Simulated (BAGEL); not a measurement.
**singlet C2H5AlF+ at 6 levels**

We compute a comparison of 6 runs (HF/STO-3G, HF/3-21G, HF/6-31G*, B3LYP/def2-SVP, PBE0/def2-SVP, RI-MP2/def2-SVP) of singlet C2H5AlF+. 

The results are computed with BAGEL 1.2.2.

### 1 The system as given

C2H5AlF+: 9 atoms, total charge +1, spin state singlet. SMILES of the parent species: `[CH2][Al]([CH3])[F]`. The coordinates come from a PBE0-D4/def2-TZVP relaxation. This is one conformer, not always the lowest. That shape belongs to the parent species and isn't relaxed for this state.

Bond lengths: C1–Al2 1.918 Å, Al2–C3 1.939 Å, Al2–F4 1.657 Å, C1–H5 1.088 Å, C1–H6 1.089 Å, C3–H7 1.094 Å, C3–H8 1.094 Å, C3–H9 1.093 Å. Some angles: C1–Al2–C3 125.9°, C1–Al2–F4 116.2°, C3–Al2–F4 117.9°, Al2–C1–H5 124.0°, Al2–C1–H6 123.9°, Al2–C3–H7 111.0°, Al2–C3–H8 110.9°, Al2–C3–H9 112.4°, H5–C1–H6 112.2°, H7–C3–H8 106.5°.

### 2 A single-point energy at HF/STO-3G (density fitting with qzvpp-jkfit) (run 1)

job.json reads:

```json
{ "bagel": [

{
  "title": "molecule",
  "basis": "sto-3g",
  "df_basis": "qzvpp-jkfit",
  "angstrom": true,
  "geometry": [
    { "atom": "C", "xyz": [      -0.686400,       1.587500,      -0.820000 ] },
    { "atom": "Al", "xyz": [      -0.112800,      -0.228700,      -0.596500 ] },
    { "atom": "C", "xyz": [       0.607100,      -1.002300,       1.029300 ] },
    { "atom": "F", "xyz": [      -0.253200,      -1.209400,      -1.924700 ] },
    { "atom": "H", "xyz": [      -1.086800,       1.989200,      -1.748800 ] },
    { "atom": "H", "xyz": [      -0.649000,       2.336800,      -0.031000 ] },
    { "atom": "H", "xyz": [      -0.009300,      -1.839800,       1.370600 ] },
    { "atom": "H", "xyz": [       1.611200,      -1.403400,       0.860100 ] },
    { "atom": "H", "xyz": [       0.667900,      -0.276300,       1.843700 ] }
  ]
},

{
  "title": "hf",
  "charge": 1
},

{
  "title": "print",
  "file": "orbitals.molden",
  "orbitals": true
}

]}
```

The run is started by

```bash
BAGEL_NUM_THREADS=1 BAGEL job.json > job.out
```

Output:

```text
* using 1 threads per process

  ===============================================================
  ===============================================================

  *** Geometry ***

  { "atom" : "C", "xyz" : [     -1.297108,      2.999940,     -1.549575 ] },
  { "atom" : "Al", "xyz" : [     -0.213161,     -0.432180,     -1.127222 ] },
  { "atom" : "C", "xyz" : [      1.147253,     -1.894072,      1.945095 ] },
[... 5 lines of this table left out ...]
  { "atom" : "H", "xyz" : [      1.262148,     -0.522131,      3.484088 ] },

  Number of auxiliary basis functions:      445

  Since a DF basis is specified, we compute 2- and 3-index integrals:
    o Being stored without compression. Storage requirement is 0.003 GB

  Number of basis functions:       29
  Number of electrons      :       39

    * METHOD: MOLECULE                             0.14

  *** RHF ***

  === Nuclear Repulsion ===
   144.7222073237

      * DIIS with orbital gradients will be used.

  === RHF iteration (sto-3g) ===
      0       -414.39395485          0.02090244           0.01
      1       -414.53164734          0.00819860           0.01
      2       -414.55105326          0.00182173           0.01
[... 8 lines of this table left out ...]
     11       -414.55290774          0.00000001           0.01
    * SCF iteration converged.

    * Permanent dipole moment:
           (    0.825944,    -2.942959,     0.028468) a.u.

    * METHOD: HF                                   0.23

    * METHOD: PRINT                                0.00

  ===============================================================
```

It took 0.48 s on 1 thread of Arm Neoverse V1, shared host.

### 3 The energy at HF/3-21G (density fitting with qzvpp-jkfit) (run 2)

input.json reads:

```json
{ "bagel": [

{
  "title": "molecule",
  "basis": "3-21g",
  "df_basis": "qzvpp-jkfit",
  "angstrom": true,
  "geometry": [
    { "atom": "C", "xyz": [   -0.686400,    1.587500,   -0.820000 ] },
    { "atom": "Al", "xyz": [   -0.112800,   -0.228700,   -0.596500 ] },
    { "atom": "C", "xyz": [    0.607100,   -1.002300,    1.029300 ] },
    { "atom": "F", "xyz": [   -0.253200,   -1.209400,   -1.924700 ] },
    { "atom": "H", "xyz": [   -1.086800,    1.989200,   -1.748800 ] },
    { "atom": "H", "xyz": [   -0.649000,    2.336800,   -0.031000 ] },
    { "atom": "H", "xyz": [   -0.009300,   -1.839800,    1.370600 ] },
    { "atom": "H", "xyz": [    1.611200,   -1.403400,    0.860100 ] },
    { "atom": "H", "xyz": [    0.667900,   -0.276300,    1.843700 ] }
  ]
},
{ "title": "hf", "charge": 1 },
{ "title": "print", "file": "orbitals.molden", "orbitals": true }

]}
```

The run is started by

```bash
BAGEL_NUM_THREADS=1 BAGEL input.json > input.out
```

Output:

```text
* using 1 threads per process

  ===============================================================
  ===============================================================

  *** Geometry ***

  { "atom" : "C", "xyz" : [     -1.297108,      2.999940,     -1.549575 ] },
  { "atom" : "Al", "xyz" : [     -0.213161,     -0.432180,     -1.127222 ] },
  { "atom" : "C", "xyz" : [      1.147253,     -1.894072,      1.945095 ] },
[... 5 lines of this table left out ...]
  { "atom" : "H", "xyz" : [      1.262148,     -0.522131,      3.484088 ] },

  Number of auxiliary basis functions:      445

  Since a DF basis is specified, we compute 2- and 3-index integrals:
    o Being stored without compression. Storage requirement is 0.009 GB

  Number of basis functions:       50
  Number of electrons      :       39

    * METHOD: MOLECULE                             0.14

  *** RHF ***

  === Nuclear Repulsion ===
   144.7222073237

      * DIIS with orbital gradients will be used.

  === RHF iteration (3-21g) ===
      0       -417.25534876          0.02813401           0.03
      1       -417.39165475          0.01632851           0.03
      2       -417.43750192          0.00202062           0.03
[... 9 lines of this table left out ...]
     12       -417.43879057          0.00000001           0.03
    * SCF iteration converged.

    * Permanent dipole moment:
           (    0.773873,    -3.272347,    -0.433905) a.u.

    * METHOD: HF                                   0.45

    * METHOD: PRINT                                0.01

  ===============================================================
```

Wall time 0.72 s (1 thread of Arm Neoverse V1, shared host).

### 4 The energy at HF/6-31G(d) (density fitting with qzvpp-jkfit, spherical functions) (run 3)

input.json reads:

```json
{ "bagel" : [

{
  "title" : "molecule",
  "basis" : "6-31gs.json",
  "df_basis" : "qzvpp-jkfit",
  "angstrom" : true,
  "geometry" : [
    { "atom" : "C", "xyz" : [   -0.686400,    1.587500,   -0.820000 ] },
    { "atom" : "Al", "xyz" : [   -0.112800,   -0.228700,   -0.596500 ] },
    { "atom" : "C", "xyz" : [    0.607100,   -1.002300,    1.029300 ] },
    { "atom" : "F", "xyz" : [   -0.253200,   -1.209400,   -1.924700 ] },
    { "atom" : "H", "xyz" : [   -1.086800,    1.989200,   -1.748800 ] },
    { "atom" : "H", "xyz" : [   -0.649000,    2.336800,   -0.031000 ] },
    { "atom" : "H", "xyz" : [   -0.009300,   -1.839800,    1.370600 ] },
    { "atom" : "H", "xyz" : [    1.611200,   -1.403400,    0.860100 ] },
    { "atom" : "H", "xyz" : [    0.667900,   -0.276300,    1.843700 ] }
  ]
},
{
  "title" : "hf",
  "charge" : 1
},
{
  "title" : "print",
  "file" : "orbitals.molden",
  "orbitals" : true
}

]}
```

The basis set 6-31G* is read from a file made from the Basis Set Exchange's data (not shown).

The run is started by

```bash
BAGEL_NUM_THREADS=1 BAGEL input.json > input.out
```

Output:

```text
* using 1 threads per process

  ===============================================================
  ===============================================================

  *** Geometry ***

  { "atom" : "C", "xyz" : [     -1.297108,      2.999940,     -1.549575 ] },
  { "atom" : "Al", "xyz" : [     -0.213161,     -0.432180,     -1.127222 ] },
  { "atom" : "C", "xyz" : [      1.147253,     -1.894072,      1.945095 ] },
[... 5 lines of this table left out ...]
  { "atom" : "H", "xyz" : [      1.262148,     -0.522131,      3.484088 ] },

  Number of auxiliary basis functions:      445

  Since a DF basis is specified, we compute 2- and 3-index integrals:
    o Being stored without compression. Storage requirement is 0.017 GB

  Number of basis functions:       70
  Number of electrons      :       39

    * METHOD: MOLECULE                             0.19

  *** RHF ***

  === Nuclear Repulsion ===
   144.7222073237

      * DIIS with orbital gradients will be used.

  === RHF iteration (6-31gs.json) ===
      0       -419.47837223          0.02301624           0.04
      1       -419.63604038          0.01406165           0.04
      2       -419.70513466          0.00193966           0.04
[... 8 lines of this table left out ...]
     11       -419.70706833          0.00000001           0.04
    * SCF iteration converged.

    * Permanent dipole moment:
           (    0.784070,    -3.240674,    -0.372531) a.u.

    * METHOD: HF                                   0.58

    * METHOD: PRINT                                0.01

  ===============================================================
```

Wall time 0.91 s (1 thread of Arm Neoverse V1, shared host); peak memory 0.094 GiB.

Runs 4 to 5 aren't shown in full; the table further down has their settings and results.

### 5 The energy at RI-MP2/def2-SVP (density fitting with qzvpp-jkfit) (run 6)

calc.json reads:

```json
{ "bagel" : [

{
  "title" : "molecule",
  "basis" : "svp",
  "df_basis" : "qzvpp-jkfit",
  "angstrom" : true,
  "geometry" : [
    { "atom" : "C", "xyz" : [   -0.686400,    1.587500,   -0.820000 ] },
    { "atom" : "Al", "xyz" : [   -0.112800,   -0.228700,   -0.596500 ] },
    { "atom" : "C", "xyz" : [    0.607100,   -1.002300,    1.029300 ] },
    { "atom" : "F", "xyz" : [   -0.253200,   -1.209400,   -1.924700 ] },
    { "atom" : "H", "xyz" : [   -1.086800,    1.989200,   -1.748800 ] },
    { "atom" : "H", "xyz" : [   -0.649000,    2.336800,   -0.031000 ] },
    { "atom" : "H", "xyz" : [   -0.009300,   -1.839800,    1.370600 ] },
    { "atom" : "H", "xyz" : [    1.611200,   -1.403400,    0.860100 ] },
    { "atom" : "H", "xyz" : [    0.667900,   -0.276300,    1.843700 ] }
  ]
},
{ "title" : "hf", "charge" : 1 },
{ "title" : "mp2", "charge" : 1, "ncore" : 8 }

]}
```

The run is started by

```bash
BAGEL_NUM_THREADS=1 BAGEL calc.json > calc.out
```

Output:

```text
* using 1 threads per process

  ===============================================================
  ===============================================================

  *** Geometry ***

  { "atom" : "C", "xyz" : [     -1.297108,      2.999940,     -1.549575 ] },
  { "atom" : "Al", "xyz" : [     -0.213161,     -0.432180,     -1.127222 ] },
  { "atom" : "C", "xyz" : [      1.147253,     -1.894072,      1.945095 ] },
[... 5 lines of this table left out ...]
  { "atom" : "H", "xyz" : [      1.262148,     -0.522131,      3.484088 ] },

[... 23 lines left out ...]
    * SCF iteration converged.
[... 1 line left out ...]
    * Permanent dipole moment:
[... 2 lines left out ...]
    * METHOD: HF                                   0.72

  *** RHF ***

  === Nuclear Repulsion ===
   144.7222073237

      * DIIS with orbital gradients will be used.

  === RHF iteration (svp) ===
      0       -419.50705621          0.00000000           0.05
    * SCF iteration converged.

    * Permanent dipole moment:
           (    0.787402,    -3.283790,    -0.400316) a.u.

  === DF-MP2 calculation ===

    * freezing 8 orbitals
    * 3-index integral transformation done
    * assembly done

      MP2 correlation energy:   -0.4871121098      0.03

      MP2 total energy:       -419.9941683240

    * METHOD: MP2                                  0.14

  ===============================================================
```

Wall time 1.2 s (1 thread of Arm Neoverse V1, shared host); peak memory 0.11 GiB.

### 6 The series

```
run                                                              level  frozen core orbitals  energy (Eh)  HOMO energy (eV)  LUMO energy (eV)  HOMO–LUMO gap (eV)  wall time
  1                       HF/STO-3G (density fitting with qzvpp-jkfit)                     –  -414.552908            -14.61             -4.84                9.77     0.48 s
  2                        HF/3-21G (density fitting with qzvpp-jkfit)                     –  -417.438791            -16.66             -7.72                8.94     0.72 s
  3  HF/6-31G* (density fitting with qzvpp-jkfit, spherical functions)                     –  -419.707068            -16.61             -7.56                9.04     0.91 s
  4                  B3LYP/def2-SVP (density fitting with qzvpp-jkfit)                     –  -420.971505            -13.34            -12.61                0.73      9.6 s
  5                   PBE0/def2-SVP (density fitting with qzvpp-jkfit)                     –  -420.633070            -13.59            -12.40                1.19      9.6 s
  6                 RI-MP2/def2-SVP (density fitting with qzvpp-jkfit)                     8  -419.994168                 –                 –                   –      1.2 s
```

### 7 Summary of results

```
                                          quantity          value
                               run 6: total energy  -419.99417 Eh
run 6: correlation energy (8 core orbitals frozen)     -487.1 mEh
```

What this shows: Among the like runs compared (one geometry, species and surroundings), the HOMO–LUMO gap runs from 0.73 eV (B3LYP/def2-SVP) to 9.77 eV (HF/STO-3G). The two ends differ in method and basis. Totals of different functionals can't be ranked against each other. In run 1 the basis is minimal, so dipoles, gaps and forces are rough. All runs together took 23 s, the longest 9.6 s.
